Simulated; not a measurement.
## Molecular dynamics of Ca4NF11

The input (input.yaml):

```yaml
crystal:
  lattice:
    - [5.3604, 0.0, 0.0]
    - [0.0, 5.3604, 0.0]
    - [0.0, 0.0, 17.0203]
  atoms:
    - { symbol: Ca, position: [0.0, 0.0, 0.0587534] }
    - { symbol: F, position: [0.75, 0.75, 0.1374888] }
    - { symbol: F, position: [0.25, 0.75, 0.1374888] }
    - { symbol: Ca, position: [0.5, 0.5, 0.0587534] }
    - { symbol: F, position: [0.25, 0.25, 0.1374888] }
    - { symbol: F, position: [0.75, 0.25, 0.1374888] }
    - { symbol: Ca, position: [0.0, 0.5, 0.2162242] }
    - { symbol: F, position: [0.75, 0.25, 0.2949595] }
    - { symbol: F, position: [0.25, 0.25, 0.2949595] }
    - { symbol: Ca, position: [0.5, 0.0, 0.2162242] }
    - { symbol: F, position: [0.25, 0.75, 0.2949595] }
    - { symbol: F, position: [0.75, 0.75, 0.2949595] }
    - { symbol: "N", position: [0.7591745, 0.5025107, 0.5594159] }
    - { symbol: F, position: [0.9502035, 0.6722988, 0.5714897] }
    - { symbol: F, position: [0.5166235, 0.5830478, 0.5714897] }
    - { symbol: F, position: [0.8106965, 0.2521856, 0.5714897] }
basis:
  ecutwfc: 420.0
kpoints:
  mp_grid: { grid: [2, 2, 1] }
hamiltonian:
  xc: lda
  pseudopotentials: { kind: paw, paw: { folder: soft_1 } }
scf:
  occupations: { method: fermi_dirac, width: 0.02 }
  lower_state_search: "off"
  max_iter: 65
md:
  timestep: 3
  n_steps: 80
  ensemble: nve
  initial_velocities: zero
  seed: 632266
  initial_site_velocities:
    - { site: 12, velocity: [0.01783, 0.0, -0.048989] }
    - { site: 13, velocity: [0.01783, 0.0, -0.048989] }
    - { site: 14, velocity: [0.01783, 0.0, -0.048989] }
    - { site: 15, velocity: [0.01783, 0.0, -0.048989] }
  constraints: [{ sites: [0, 3] }]
```

Launched with:

```bash
$ dft run input.yaml --threads 1 --pin off --max-ram 3072MiB --backend cpu --events-out ev --progress --plain --runs-dir out
```

It starts from an unrelaxed structure (largest force component 7.59 eV/Å).

Output, in part (step lines):

```
md step     0: t =     0.00 fs  T =  5526.0 K  F+E_penalty+E_count = -16198.22344591 eV  E_kin = 10.000070 eV  conserved = -16188.22337631 eV  (43 SCF iters)
md step     1: t =     3.00 fs  T =  5721.6 K  F+E_penalty+E_count = -16198.57595244 eV  E_kin = 10.354098 eV  conserved = -16188.22185486 eV  (41 SCF iters)
md step     2: t =     6.00 fs  T =  6263.6 K  F+E_penalty+E_count = -16199.58274887 eV  E_kin = 11.334844 eV  conserved = -16188.24790460 eV  (42 SCF iters)
md step     3: t =     9.00 fs  T =  6949.3 K  F+E_penalty+E_count = -16200.87529737 eV  E_kin = 12.575647 eV  conserved = -16188.29965081 eV  (30 SCF iters)
md step     4: t =    12.00 fs  T =  7412.7 K  F+E_penalty+E_count = -16201.73346721 eV  E_kin = 13.414272 eV  conserved = -16188.31919525 eV  (20 SCF iters)
md step     5: t =    15.00 fs  T =  7536.5 K  F+E_penalty+E_count = -16201.92127838 eV  E_kin = 13.638320 eV  conserved = -16188.28295865 eV  (23 SCF iters)
md step     6: t =    18.00 fs  T =  7560.9 K  F+E_penalty+E_count = -16201.93610519 eV  E_kin = 13.682440 eV  conserved = -16188.25366522 eV  (16 SCF iters)
md step     7: t =    21.00 fs  T =  7732.7 K  F+E_penalty+E_count = -16202.24246332 eV  E_kin = 13.993462 eV  conserved = -16188.24900105 eV  (16 SCF iters)
[... lines left out ...]
md step    80: t =   240.00 fs  T =  5542.5 K  F+E_penalty+E_count = -16198.31098754 eV  E_kin = 10.029916 eV  conserved = -16188.28107114 eV  (10 SCF iters)
```

The steps, from the saved trajectory:

```tsv
time (fs)	T (K)	potential energy less start (eV)	conserved less start (meV/atom)
0.0	5526	0.000	0.00
6.0	6264	-1.359	-1.53
12.0	7413	-3.510	-5.99
18.0	7561	-3.713	-1.89
24.0	8105	-4.716	-3.06
30.0	8546	-5.545	-5.01
36.0	8781	-5.970	-4.98
42.0	8645	-5.714	-4.30
48.0	7579	-3.749	-2.14
54.0	6662	-2.086	-1.91
60.0	6236	-1.337	-3.26
66.0	5612	-0.244	-5.46
72.0	4329	2.126	-2.51
78.0	4036	2.774	4.82
84.0	6048	-1.112	-10.50
90.0	6935	-2.602	-3.18
96.0	8253	-5.009	-4.71
102.0	8846	-6.092	-5.23
108.0	8822	-6.031	-4.10
114.0	8757	-5.909	-3.92
120.0	8319	-5.087	-2.01
126.0	7994	-4.504	-2.34
132.0	7778	-4.129	-3.37
138.0	7286	-3.244	-3.65
144.0	6558	-1.908	-2.54
150.0	6305	-1.453	-2.67
156.0	6442	-1.743	-5.31
162.0	6216	-1.284	-2.17
168.0	6539	-1.889	-3.49
174.0	6907	-2.575	-4.77
180.0	7023	-2.731	-1.30
186.0	7921	-4.420	-5.39
192.0	8115	-4.772	-5.46
198.0	7681	-3.915	-0.94
204.0	8224	-4.967	-5.37
210.0	8212	-4.931	-4.44
216.0	7781	-4.149	-4.20
222.0	6993	-2.742	-5.43
228.0	5533	-0.018	-0.38
234.0	5235	0.489	-2.32
240.0	5542	-0.088	-3.61
```

All steps were run. The conserved energy wandered by up to 10.5 meV per atom (net -3.6 meV per atom), which is poor conservation. A run of 0.24 ps of so small a system gives no equilibrium averages. Limits of this set-up: coarse k mesh, thin slab, slab without dipole correction, no dispersion correction for a molecule that may bind weakly, PAW files made for another functional.

Mean squared displacements from the first frame to the last: Ca 11.97 Å², F 11.78 Å², N 14.73 Å².

Last frame:

```xyz
16
Lattice="5.3604 0.0000 0.0000 0.0000 5.3604 0.0000 0.0000 0.0000 17.0203" Properties=species:S:1:pos:R:3
Ca 0.000 0.000 1.000
F 4.733 3.515 -0.393
F 1.472 4.063 -3.278
Ca 2.680 2.680 1.000
F 1.038 1.950 -0.008
F 3.987 1.254 -0.812
Ca -0.032 2.660 -3.102
F 4.210 0.997 2.486
F 1.598 0.989 4.202
Ca 2.393 0.207 2.351
F 1.492 4.114 1.334
F 4.532 4.289 2.447
N 7.296 2.239 7.493
F 8.367 2.951 7.449
F 6.693 2.754 8.996
F 7.470 0.961 7.851
```

Time of the run: 17 min on 1 thread of Intel(R) Xeon(R) Platinum 8259CL CPU @ 2.50GHz (Skylake/Cascade Lake) (shared host), peak memory 0.79 GiB.
